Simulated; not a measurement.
# GaP (ordered beta-tin type): the structure under pressure, part 3 of 3

Aim: for GaP (ordered beta-tin type), follow the structure under pressure.

DFT LDA, scalar-relativistic, plane waves, PAW.

## Step 4: Cell and atoms relaxed at 49.6 GPa

It takes the final geometry of step 3.

Input file input.yaml:

```yaml
crystal:
  lattice:
    - [-2.2338858626, 2.2338858626, 1.220819836]
    - [2.2338858626, -2.2338858626, 1.220819836]
    - [2.2338858626, 2.2338858626, -1.220819836]
  atoms:
    - { symbol: Ga, position: [0.0, 0.0, 0.0] }
    - { symbol: P, position: [0.75, 0.25, 0.5] }
scf:
  occupations: { method: gaussian, width: 0.1 }
output:
  forces: true
  stress: true
  eigenvalues: true
hamiltonian:
  xc: lda
basis:
  ecutwfc: 500
kpoints:
  mp_grid: { grid: [16, 16, 16] }
relax:
  f_tol: 0.005
  max_steps: 60
  cell: { stress_tol: 0.05, p_target: 49.6 }
```

The run is started by

```
dft run input.yaml --threads 4 --pin off --max-ram 10240MiB --backend cpu --events-out ev --progress --plain --runs-dir out
```

The log of the run:

```text
Warning: RAYON_NUM_THREADS=4 ignored (pool sized by the plan → 4); use --threads N
Engine: dft, x86_64-unknown-linux-gnu
Pseudopotentials: kind: paw
Pseudopotential: Ga, paw, valence charge 13, recommended cutoff 420 eV (normal), Ga.paw
Pseudopotential: P, paw, valence charge 5, recommended cutoff 420 eV (normal), P.paw
Functional definition: SPW92
  exchange = slater_x
  correlation = pw_c
Crystal: 2 atoms, lattice volume = 24.369 Å³
Basis set: ecut = 500 eV, 617 PW (Γ)
Bands: 13, of which v1, the nominal top of the filled ones, is band 9 counted from 1 (8 counted from 0)
Symmetry: 8 space group operations
Space group: I-4m2 (ITA 119), of the structure as read, at distance tolerance 2.9e-5 Å
k-points: 349 of 4096 (time reversal used)
Non-local potential: Ga, projectors of the file, l = 0: 2, l = 1: 2, l = 2: 3, l = 3: 1
Non-local potential: P, projectors of the file, l = 0: 2, l = 1: 2, l = 2: 2
PAW form: soft (Blöchl's): semilocal exchange-correlation on the pseudo side does not see the compensation charge
PAW frozen core: Ga, regenerated for the run's functional, and the local potential with it (the file was generated under x = pbe(κ = 0.804, μ = 0.2195149727645171), c = pbe(β = 0.06672455060314922))
PAW frozen core: P, regenerated for the run's functional, and the local potential with it (the file was generated under x = pbe(κ = 0.804, μ = 0.2195149727645171), c = pbe(β = 0.06672455060314922))
PAW one-centre angular grid: Ga, 590 points (default); XC on 64 Gauss nodes
PAW one-centre angular grid: P, 110 points (default); XC on 64 Gauss nodes
Initial density: superposition of atomic densities (neutral atoms: chi_scale 0, normalization atom), corrected by the library's trained network
Initial wavefunctions: pseudopotential atomic-orbital guess
Functional: x = slater, c = lda
SCF iter   1: F=—  HF=-4432.243618 eV  |F-HF|=—  |Δ(HF+E_count)|=         —  Δρ=8.21e-3  dr2=8.37e-3  ethr=1.77e-3  ⟨swp⟩=5.4  Hψ=27091  notcnv=0
preconditioner: auto → none  [metal: Δε(μ)=0.007 eV  Ē_g=17.265 eV  σ=0.100 eV  W_gap=0.04  n_scr=4 (ndim 8)  ℏωp=31.9 eV  f_vac=0.000  D(μ)=0.32/eV (n_scr^D=0)  sad-step TF]
SCF iter   2: F=—  HF=-4432.241071 eV  |F-HF|=—  |Δ(HF+E_count)|=   2.55e-3  Δρ=4.03e-3  dr2=3.25e-3  ethr=4.65e-5  ⟨swp⟩=2.0  Hψ=9162  notcnv=0
SCF iter   3: F=—  HF=-4432.240393 eV  |F-HF|=—  |Δ(HF+E_count)|=   6.78e-4  Δρ=2.04e-3  dr2=7.37e-4  ethr=1.80e-5  ⟨swp⟩=2.0  Hψ=7352  notcnv=0
SCF iter   4: F=—  HF=-4432.239990 eV  |F-HF|=—  |Δ(HF+E_count)|=   4.02e-4  Δρ=3.45e-4  dr2=1.52e-5  ethr=4.10e-6  ⟨swp⟩=2.0  Hψ=7597  notcnv=0
SCF iter   5: F=—  HF=-4432.239988 eV  |F-HF|=—  |Δ(HF+E_count)|=   2.44e-6  Δρ=5.05e-5  dr2=2.13e-7  ethr=8.43e-8  ⟨swp⟩=1.7  Hψ=5457  notcnv=0
SCF iter   6: F=-4432.239988 eV  HF=-4432.239988 eV  |F-HF|=2.54e-9  |Δ(HF+E_count)|=   1.48e-7  Δρ=8.94e-6  dr2=5.25e-9  ethr=5.56e-10  ⟨swp⟩=5.5  Hψ=21555  notcnv=0
SCF 1 converged in 6 iterations: F = -4432.239988 eV  dr2 = 5.25e-9
relax step   1: F+E_penalty+E_count = -4432.23998788 eV  Δ(F+E_penalty+E_count) = +0.000e0 eV  max|allowed force component| = 6.939e-18 eV/Å  Δτ_max = 0.0000 Å  P = +42.711 GPa  Ω = 24.369 Å³  (6 SCF iters, dr2 threshold 1.00e-7 eV, accepted)
Crystal: 2 atoms, lattice volume = 23.813 Å³
Basis set: ecut = 500 eV, 601 PW (Γ)
Initial density: handed on by an earlier stage of this run
Initial wavefunctions: those handed on with the density
iter 1 solved again at ethr=3.07e-6 eV; its pass at ethr=3.10e-3 eV (dr2=5.53e-4 eV) is discarded
SCF iter   1: F=—  HF=-4432.080917 eV  |F-HF|=—  |Δ(HF+E_count)|=         —  Δρ=1.71e-3  dr2=5.82e-4  ethr=3.07e-6  ⟨swp⟩=1.9  Hψ=30995  notcnv=0
preconditioner: auto → none  [metal: Δε(μ)=0.081 eV  Ē_g=17.412 eV  σ=0.100 eV  W_gap=0.38  n_scr=4 (ndim 8)  ℏωp=32.3 eV  f_vac=0.000  D(μ)=0.35/eV (n_scr^D=0)]
SCF iter   2: F=—  HF=-4432.080683 eV  |F-HF|=—  |Δ(HF+E_count)|=   2.34e-4  Δρ=5.43e-4  dr2=4.62e-5  ethr=3.07e-6  ⟨swp⟩=2.9  Hψ=7571  notcnv=0
SCF iter   3: F=—  HF=-4432.080652 eV  |F-HF|=—  |Δ(HF+E_count)|=   3.11e-5  Δρ=3.18e-4  dr2=1.39e-5  ethr=2.56e-7  ⟨swp⟩=2.0  Hψ=7645  notcnv=0
SCF iter   4: F=—  HF=-4432.080646 eV  |F-HF|=—  |Δ(HF+E_count)|=   5.91e-6  Δρ=7.25e-5  dr2=5.19e-7  ethr=7.71e-8  ⟨swp⟩=2.0  Hψ=7373  notcnv=0
SCF iter   5: F=-4432.080646 eV  HF=-4432.080646 eV  |F-HF|=9.78e-9  |Δ(HF+E_count)|=   6.45e-9  Δρ=1.88e-5  dr2=3.14e-8  ethr=1.11e-9  ⟨swp⟩=5.1  Hψ=21638  notcnv=0
SCF 2 converged in 5 iterations: F = -4432.080646 eV  dr2 = 3.14e-8
relax step   2: F+E_penalty+E_count = -4432.08064581 eV  Δ(F+E_penalty+E_count) = +1.593e-1 eV  max|allowed force component| = 6.939e-18 eV/Å  Δτ_max = 0.0000 Å  P = +49.273 GPa  Ω = 23.813 Å³  energy of the carried Pulay correction = +6.483e-5 eV  (5 SCF iters, dr2 threshold 2.00e-7 eV, accepted)
Crystal: 2 atoms, lattice volume = 23.785 Å³
iter 1 solved again at ethr=6.49e-9 eV; its pass at ethr=3.10e-3 eV (dr2=1.17e-6 eV) is discarded
SCF iter   1: F=—  HF=-4432.072139 eV  |F-HF|=—  |Δ(HF+E_count)|=         —  Δρ=8.86e-5  dr2=1.35e-6  ethr=6.49e-9  ⟨swp⟩=2.0  Hψ=29955  notcnv=0
preconditioner: auto → none  [metal: Δε(μ)=0.081 eV  Ē_g=17.444 eV  σ=0.100 eV  W_gap=0.39  n_scr=4 (ndim 8)  ℏωp=32.3 eV  f_vac=0.000  D(μ)=0.35/eV (n_scr^D=0)]
SCF iter   2: F=-4432.072139 eV  HF=-4432.072139 eV  |F-HF|=1.44e-7  |Δ(HF+E_count)|=   5.01e-7  Δρ=3.31e-5  dr2=1.63e-7  ethr=1.11e-9  ⟨swp⟩=3.0  Hψ=18879  notcnv=0
SCF 3 converged in 2 iterations: F = -4432.072139 eV  dr2 = 1.63e-7
relax step   3: F+E_penalty+E_count = -4432.07213867 eV  Δ(F+E_penalty+E_count) = +8.507e-3 eV  max|allowed force component| = 0.000e0 eV/Å  Δτ_max = 0.0000 Å  P = +49.613 GPa  Ω = 23.785 Å³  energy of the carried Pulay correction = +6.802e-5 eV  (2 SCF iters, dr2 threshold 2.00e-7 eV, accepted)
iter 1 solved again at ethr=1.87e-9 eV; its pass at ethr=3.10e-3 eV (dr2=3.37e-7 eV) is discarded
SCF iter   1: F=—  HF=-4432.072239 eV  |F-HF|=—  |Δ(HF+E_count)|=         —  Δρ=4.09e-5  dr2=3.60e-7  ethr=1.87e-9  ⟨swp⟩=2.2  Hψ=29846  notcnv=0
preconditioner: auto → none  [metal: Δε(μ)=0.080 eV  Ē_g=17.445 eV  σ=0.100 eV  W_gap=0.39  n_scr=4 (ndim 8)  ℏωp=32.3 eV  f_vac=0.000  D(μ)=0.35/eV (n_scr^D=0)]
SCF iter   2: F=—  HF=-4432.072239 eV  |F-HF|=—  |Δ(HF+E_count)|=   1.34e-7  Δρ=1.96e-5  dr2=5.93e-8  ethr=1.87e-9  ⟨swp⟩=2.0  Hψ=7633  notcnv=0
SCF iter   3: F=—  HF=-4432.072239 eV  |F-HF|=—  |Δ(HF+E_count)|=   1.62e-8  Δρ=8.84e-6  dr2=1.10e-8  ethr=5.50e-11  ⟨swp⟩=5.3  Hψ=20042  notcnv=0
SCF iter   4: F=-4432.072239 eV  HF=-4432.072239 eV  |F-HF|=1.36e-11  |Δ(HF+E_count)|=   2.23e-9  Δρ=1.53e-6  dr2=1.98e-10  ethr=5.50e-11  ⟨swp⟩=4.0  Hψ=15505  notcnv=0
SCF 4 converged in 4 iterations: F = -4432.072239 eV  dr2 = 1.98e-10
relax step   4: F+E_penalty+E_count = -4432.07223856 eV  Δ(F+E_penalty+E_count) = -9.989e-5 eV  max|allowed force component| = 1.388e-17 eV/Å  Δτ_max = 0.0000 Å  P = +49.608 GPa  Ω = 23.785 Å³  energy of the carried Pulay correction = +6.794e-5 eV  (4 SCF iters, dr2 threshold 9.90e-9 eV, accepted)
Initial wavefunctions: pseudopotential atomic-orbital guess (no wavefunctions were taken with the density)
iter 1 solved again at ethr=5.93e-8 eV; its pass at ethr=3.10e-3 eV (dr2=1.07e-5 eV) is discarded
SCF iter   1: F=—  HF=-4432.072173 eV  |F-HF|=—  |Δ(HF+E_count)|=         —  Δρ=1.49e-5  dr2=8.06e-9  ethr=5.93e-8  ⟨swp⟩=3.2  Hψ=40055  notcnv=0
SCF iter   2: F=—  HF=-4432.072173 eV  |F-HF|=—  |Δ(HF+E_count)|=   6.21e-7  Δρ=8.12e-6  dr2=2.94e-9  ethr=4.48e-11  ⟨swp⟩=2.0  Hψ=7252  notcnv=0
SCF iter   3: F=—  HF=-4432.072173 eV  |F-HF|=—  |Δ(HF+E_count)|=   2.62e-9  Δρ=1.55e-6  dr2=2.89e-10  ethr=1.64e-11  ⟨swp⟩=2.1  Hψ=7355  notcnv=0
SCF iter   4: F=-4432.072173 eV  HF=-4432.072173 eV  |F-HF|=9.09e-13  |Δ(HF+E_count)|=  3.06e-10  Δρ=3.61e-7  dr2=7.61e-12  ethr=1.00e-12  ⟨swp⟩=4.1  Hψ=23481  notcnv=0
SCF 5 converged in 4 iterations: F = -4432.072173 eV  dr2 = 7.61e-12
relax step   5: F+E_penalty+E_count = -4432.07217270 eV  Δ(F+E_penalty+E_count) = +6.586e-5 eV  max|allowed force component| = 6.939e-18 eV/Å  Δτ_max = 0.0000 Å  P = +49.607 GPa  Ω = 23.785 Å³  stress off target by 3.53e-2 GPa  SCF on the basis re-selected at this cell (its energy is not comparable with the rows above)  (4 SCF iters)
basis re-selected at this cell: Δ(F+E_penalty+E_count) = +6.586e-5 eV, ΔP = -0.001 GPa vs the last step (what re-selecting the basis moved, of the pressure what is left beyond the Pulay correction that the steps carried, after the strain that the cell walked since its last selection, with what the two solves' SCF thresholds leave and, on support functions, any second-order correction that the steps lacked; it is no measure of the basis error at this ecutwfc). This SCF's stress stands 3.53e-2 GPa from its target on what of the cell is left free (relax.cell.stress_tol is 5.00e-2 GPa) and its largest allowed force component is 6.94e-18 eV/Å (relax.f_tol is 5.00e-3 eV/Å): within both
SCF converged after 4 iterations
Free energy (F): -4432.072173 eV
Harris-Foulkes:  -4432.072173 eV  (|F-HF|=9.09e-13)
Internal energy: -4432.070447 eV  (E = F + TS)
E sigma→0 (E₀):  -4432.071310 eV
Entropy (-TS):   -0.001726 eV (-0.863 meV/atom)
Fermi energy:    15.702097 eV
--- Per-component energies (eV) ---
  E_band       = 68.819431
  E_kinetic    = 199.757744
  E_local      = -1735.115343  (includes V_loc(G=0)·N_el)
  E_nonlocal   = 461.671902
  E_hartree    = 844.092574
  E_xc         = -137.076983
  E_vxc        = -128.497526  (∫ρ·V_xc dr)
  E_paw        = -2450.241296  (= ΣΔE_a)
  E_vpaw       = -417.182544  (= ΣTr[D̂ρ^β])
  E_aug_tail   = -0.000037  (compensation charges beyond the density's cutoff)
  E_ewald      = -1617.004840
  E_core_change = 1.845831  (= ΣΔE_core)
  E_smearing   = -0.001726  (= −TS)
  E_closure    = 0.000000  (closes the sum)
  Σ components = -4432.072173   (vs F -4432.072173, Δ=0.00e0)
--- Forces (eV/Å), atoms counted from 1 ---
  atom   1  Ga    -0.00000000     0.00000000     0.00000000
  atom   2  P      0.00000000     0.00000000     0.00000000
  max |Σ_I F_I| component: 0.00e0 eV/Å
--- Stress (GPa, compression-positive) ---
       49.627921       0.000000       0.000000
        0.000000      49.627921       0.000000
        0.000000       0.000000      49.564688
  P = ⅓ Tr σ = 49.6068 GPa (496.068 kbar)
--- Band table (eV; the first three rows and the last of 349) ---
  k-point 0: bands = ["-1.6222", "-0.5583", "-0.1835", "-0.0883", "0.1883", "0.1883", "11.7983", "11.7983", "13.6645", "17.8457", "23.3258", "26.6687", "26.7148"]
  k-point 1: bands = ["-1.5669", "-0.5589", "-0.1798", "-0.0936", "0.1883", "0.1899", "11.0386", "11.8621", "14.2538", "18.1386", "23.2578", "25.1542", "26.1754"]
  k-point 2: bands = ["-1.4021", "-0.5603", "-0.1688", "-0.1087", "0.1886", "0.1945", "9.7344", "12.0517", "15.0420", "19.0115", "22.9997", "23.7800", "25.2802"]
  k-point 348: bands = ["-0.8690", "-0.6158", "0.1041", "0.2232", "0.2232", "4.3905", "6.7779", "6.7779", "7.7897", "21.5190", "22.8794", "30.7145", "30.7145"]
--- Relaxed structure (4 steps of the walk, 4 accepted, 1 SCFs on fresh bases) ---
  F+E_penalty+E_count = -4432.07217270 eV   max|allowed force component| = 6.939e-18 eV/Å   (the final SCF, on the basis selected at the relaxed cell)
  cell:  # Å, volume = 23.7854 Å³
    - [-2.217120537517613, 2.217120537517613, 1.2096850925434222]
    - [2.217120537517613, -2.217120537517613, 1.2096850925434222]
    - [2.217120537517613, 2.217120537517613, -1.2096850925434222]
  atoms:
    - { symbol: Ga, position: [5.5778320313168925e-36, -2.155358490591886e-34, -2.0995801702787173e-34] }
    - { symbol: P, position: [0.75, 0.25, 0.5] }
```

It took 43 s on 4 threads of Intel Xeon at 2.70GHz, shared host; peak memory 0.55 GiB.

Step by step:

```
step  E - E(step 1) (eV/cell)  largest force component (eV/Å)  pressure (GPa)  volume (Å³)
   1                   0.0000                          0.0000           42.71        24.37
   2                   0.1593                          0.0000           49.27        23.81
   3                   0.1678                          0.0000           49.61        23.79
   4                   0.1677                          0.0000           49.61        23.79
   5                   0.1678                          0.0000           49.61        23.79
```

Step 1 is the start. Step 5 repeats the geometry before it on a plane-wave basis chosen anew for that cell, so its energy need not be comparable with the rows above.

Lengths and angles in the start's conventional setting:

«Before» is this run's own start.

|  | before | after | change |
| --- | --- | --- | --- |
| a (Å) | 4.468 | 4.434 | -0.8 % |
| b (Å) | 4.468 | 4.434 | -0.8 % |
| c (Å) | 2.442 | 2.419 | -0.9 % |
| volume (Å³/atom) | 12.18 | 11.89 | -2.4 % |
| shortest distance (Å) | 2.316 | 2.298 | -0.8 % |
| space group (0.01 Å) | I-4m2 | I-4m2 | same |

Forces and stress were held to the start's 8 operations: a distortion of lower symmetry was not tested.

## Step 5: Results

The summary covers parts 1 to 3.

```
step  volume (Å³/atom)  pressure (GPa)  energy above the lowest (meV/atom)  gap on the mesh (eV)  time
   2             12.79            30.7                                 0.0                  0.00  57 s
   3             12.18            42.7                               137.0                  0.00  31 s
   4             11.89            49.6                               221.0                  0.00  43 s
```

What this shows: From 30.7 to 49.6 GPa the volume falls by 7.0 %; both ends are metals on the mesh. The space group stays I-4m2, which the runs' symmetry holds.
